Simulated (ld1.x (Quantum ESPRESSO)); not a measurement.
# I: generating and testing a TM potential

Aim: build the potential from the settings below, then test how well it stands in for the atom: other configurations, scattering, ghost states and the plane-wave cutoff that it needs.

Program: ld1.x (Quantum ESPRESSO) 7.5. Reference atom: PBE, scalar-relativistic, spherical and spin-unpolarised. All values are calculated.

## 1. The design

Typed settings, in words:

- element: iodine (I, Z = 53)
- type: norm-conserving Troullier–Martins (Kleinman–Bylander form)
- frozen core: [Ar] 3d10 4s2
- valence charge: 23
- reference configuration: 4p6 4d10 5s2 5p5
- partial waves: 4p (bound): rc 1.35 bohr; 4d (bound): rc 1.10 bohr; 4f channel at -0.05 Ry: rc 1.10 bohr; 5s (bound): rc 1.40 bohr
- occupied shells without a wave: 5p
- local potential: the s channel
- core correction: Bessel-smoothed model core inside 0.85 bohr

The outer shells as boxes (Hund's rule for the drawing; the calculation is spin-unpolarised):

```
[Ar] core
3d [↑↓][↑↓][↑↓][↑↓][↑↓]
4s [↑↓]
4p [↑↓][↑↓][↑↓]
4d [↑↓][↑↓][↑↓][↑↓][↑↓]
5s [↑↓]
5p [↑↓][↑↓][↑ ]
```

An earlier all-electron run gives the scale for the radii.

All-electron outer shells of the reference configuration (PBE, scalar-relativistic, ld1.x):

| shell | level (eV) | outermost node (bohr) | outermost maximum (bohr) |
| --- | --- | --- | --- |
| 3d | -605.97 | – | 0.23 |
| 4s | -180.60 | 0.37 | 0.68 |
| 4p | -127.57 | 0.37 | 0.72 |
| 4d | -50.28 | 0.35 | 0.78 |
| 5s | -17.41 | 0.88 | 1.70 |
| 5p | -7.09 | 0.96 | 2.02 |

## 2. The generation run

File I.in:

```
 &input
   title='I', zed=53., rel=1, dft='PBE', iswitch=3,
   config='[Kr] 4d10 4f-2 5s2 5p5',
   nld=4, rlderiv=1.55, eminld=-11.0, emaxld=5.0, deld=0.04
 /
 &inputp
   pseudotype=2, tm=.true., lloc=0,
   nlcc=.true., new_core_ps=.true., rcore=0.85,
   file_pseudopw='I.UPF', file_wfcaegen='ae.wfc', file_wfcncgen='nc.wfc', file_beta='beta', file_chi='chi'
 /
4
4P  2  1   6.00   0.00  1.35  1.35  0.0
4D  3  2  10.00   0.00  1.10  1.10  0.0
4F  4  3  -2.00  -0.05  1.10  1.10  0.0
5S  1  0   2.00   0.00  1.40  1.40  0.0
 &test
   configts(1)='4p6 4d10 5s2 5p5'
 /
```

The run is started by

```sh
ld1.x < I.in > I.out
```

The output, I.out (without the banner and most projector matrices):

```text
     Program LD1 v.7.5
     --------------------------- All-electron run ----------------------------

     I
     scalar relativistic calculation

     atomic number is 53.00
     dft =PBE   lsd =0 sic =0 latt =0  beta=0.20 tr2=1.0E-14
     Exchange-correlation= PBE
                           (   1   4   3   4   0   0   0)
     mesh =1247 r(mesh) =  99.95380 a.u. xmin = -7.00 dx = 0.01250
     1 Ry =  13.60569312 eV, c = 137.03599908

     n l     nl                  e(Ry)          e(Ha)          e(eV)
     1 0     1S 1( 2.00)     -2424.3583     -1212.1792    -32985.0753
     2 0     2S 1( 2.00)      -374.5694      -187.2847     -5096.2757
     2 1     2P 1( 6.00)      -336.1798      -168.0899     -4573.9590
     3 0     3S 1( 2.00)       -75.5998       -37.7999     -1028.5883
     3 1     3P 1( 6.00)       -63.1611       -31.5805      -859.3504
     4 0     4S 1( 2.00)       -13.2735        -6.6367      -180.5947
     4 1     4P 1( 6.00)        -9.3762        -4.6881      -127.5694
     3 2     3D 1(10.00)       -44.5378       -22.2689      -605.9680
     4 2     4D 1(10.00)        -3.6954        -1.8477       -50.2791
     5 0     5S 1( 2.00)        -1.2794        -0.6397       -17.4072
     5 1     5P 1( 5.00)        -0.5208        -0.2604        -7.0858

     final scf error:  6.9E-15 reached in  24 iterations

     Etot =  -14232.800439 Ry,   -7116.400219 Ha, -193647.115053 eV

     Ekin =   14939.887313 Ry,    7469.943657 Ha,  203267.522078 eV
     Encl =  -34438.631382 Ry,  -17219.315691 Ha, -468561.450163 eV
     Eh   =    5627.968328 Ry,    2813.984164 Ha,   76572.409982 eV
     Exc  =    -362.024698 Ry,    -181.012349 Ha,   -4925.596949 eV

     normalization and overlap integrals

     s(1S/1S) =  1.000000  <r> =   0.0272  <r2> =    0.0010  r(max) =   0.0175
     s(2S/2S) =  1.000000  <r> =   0.1172  <r2> =    0.0162  r(max) =   0.0995
     s(2P/2P) =  1.000000  <r> =   0.1025  <r2> =    0.0128  r(max) =   0.0794
     s(3S/3S) =  1.000000  <r> =   0.3141  <r2> =    0.1127  r(max) =   0.2843
     s(3P/3P) =  1.000000  <r> =   0.3121  <r2> =    0.1130  r(max) =   0.2807
     s(4S/4S) =  1.000000  <r> =   0.7400  <r2> =    0.6185  r(max) =   0.6820
     s(4P/4P) =  1.000000  <r> =   0.7920  <r2> =    0.7147  r(max) =   0.7169
     s(3D/3D) =  1.000000  <r> =   0.2886  <r2> =    0.0986  r(max) =   0.2327
     s(4D/4D) =  1.000000  <r> =   0.9213  <r2> =    0.9944  r(max) =   0.7825
     s(5S/5S) =  1.000000  <r> =   1.9657  <r2> =    4.3827  r(max) =   1.6984
     s(5P/5P) =  1.000000  <r> =   2.4752  <r2> =    7.0926  r(max) =   2.0233

     ------------------------ End of All-electron run ------------------------

     --------------------- Generating NC pseudopotential ---------------------

      Generating local pot.: lloc=0, matching radius rcloc =   1.4000

      Computing core charge for nlcc:

       r > 0.85 : true rho core
      Core charge pseudized with two Bessel functions
      Integrated core pseudo-charge :   9.61

      Wfc   4P  rcut= 1.356  Using Troullier-Martins method

      Wfc   4D  rcut= 1.110  Using Troullier-Martins method

      Wfc   4F  rcut= 1.110  Using Troullier-Martins method

     ------------------- End of pseudopotential generation -------------------

     [... the all-electron block is printed once more ...]


     Computing logarithmic derivative in   1.54647

       Warning: n=2, l=1 expected 0 nodes, found 1
       Setting wfc to zero for this iteration
       (This warning will only be printed once per wavefunction)

       Warning: n=3, l=2 expected 0 nodes, found 1
       Setting wfc to zero for this iteration
       (This warning will only be printed once per wavefunction)

     Computing logarithmic derivative in   1.54647
     Computing the partial wave expansion
       no projector for channel:   0
     R is outside the sphere for l=    1 j= 0.00
     R is outside the sphere for l=    2 j= 0.00
     R is outside the sphere for l=    3 j= 0.00

     ---------------------- Testing the pseudopotential ----------------------

     I
     scalar relativistic calculation

     atomic number is 53.00   valence charge is 23.00
     dft =PBE   lsd =0 sic =0 latt =0  beta=0.20 tr2=1.0E-14
     mesh =1247 r(mesh) =  99.95380 xmin = -7.00 dx = 0.01250

     n l     nl             e AE (Ry)        e PS (Ry)    De AE-PS (Ry)
     2 1     4P   1( 6.00)       -9.37618       -9.37617       -0.00000
     3 2     4D   1(10.00)       -3.69545       -3.69550        0.00006
     1 0     5S   1( 2.00)       -1.27940       -1.27940       -0.00001
     3 1     5P   1( 5.00)       -0.52079       -0.33782       -0.18298  !

     eps = 5.0E-15  iter = 22

     Etot =  -14232.800439 Ry,   -7116.400219 Ha, -193647.115053 eV
     Etotps =  -479.894489 Ry,    -239.947245 Ha,   -6529.297155 eV

     Ekin =     198.502866 Ry,      99.251433 Ha,    2700.769076 eV
     Encl =    -700.494940 Ry,    -350.247470 Ha,   -9530.719183 eV
     Ehrt =     378.116309 Ry,     189.058154 Ha,    5144.534465 eV
     Ecxc =     -56.772247 Ry,     -28.386124 Ha,    -772.425771 eV
     (Ecc =     -12.539500 Ry,      -6.269750 Ha,    -170.608588 eV)
     Epseu=    -299.246478 Ry,    -149.623239 Ha,   -4071.455742 eV

     ---------------------- End of pseudopotential test ----------------------
```

Wall time 2.7 s (1 thread, shared host). (Generation and the later configuration tests together.)

All-electron and pseudo partial waves u(r) = r·R(r), from the program's wave files:

| r (bohr) | 4d AE | 4d PS | 5s AE | 5s PS |
| --- | --- | --- | --- | --- |
| 0.070 | -0.2142 | 0.0046 | -0.1822 | 0.0473 |
| 0.140 | -0.5559 | 0.0350 | 0.0285 | 0.0924 |
| 0.210 | -0.5999 | 0.1101 | 0.2626 | 0.1331 |
| 0.280 | -0.3713 | 0.2360 | 0.2253 | 0.1677 |
| 0.350 | -0.0178 | 0.4045 | 0.0268 | 0.1951 |
| 0.420 | 0.3443 | 0.5956 | -0.1906 | 0.2151 |
| 0.490 | 0.6525 | 0.7833 | -0.3469 | 0.2287 |
| 0.560 | 0.8834 | 0.9435 | -0.4171 | 0.2377 |
| 0.630 | 1.0352 | 1.0602 | -0.4065 | 0.2449 |
| 0.700 | 1.1179 | 1.1277 | -0.3339 | 0.2531 |
| 0.770 | 1.1453 | 1.1491 | -0.2205 | 0.2653 |
| 0.840 | 1.1318 | 1.1332 | -0.0854 | 0.2845 |
| 0.910 | 1.0899 | 1.0903 | 0.0567 | 0.3134 |
| 0.980 | 1.0296 | 1.0296 | 0.1956 | 0.3543 |
| 1.050 | 0.9585 | 0.9585 | 0.3243 | 0.4085 |
| 1.120 | 0.8823 | 0.8823 | 0.4391 | 0.4747 |
| 1.190 | 0.8051 | 0.8051 | 0.5380 | 0.5485 |
| 1.260 | 0.7295 | 0.7295 | 0.6206 | 0.6222 |
| 1.330 | 0.6573 | 0.6573 | 0.6872 | 0.6873 |
| 1.400 | 0.5896 | 0.5896 | 0.7392 | 0.7392 |
| 1.470 | 0.5269 | 0.5269 | 0.7776 | 0.7776 |
| 1.540 | 0.4694 | 0.4694 | 0.8041 | 0.8041 |
| 1.610 | 0.4172 | 0.4172 | 0.8200 | 0.8200 |
| 1.680 | 0.3700 | 0.3700 | 0.8268 | 0.8268 |
| 1.750 | 0.3276 | 0.3276 | 0.8257 | 0.8257 |
| 1.820 | 0.2895 | 0.2895 | 0.8181 | 0.8181 |

[end of part 1 of 2]
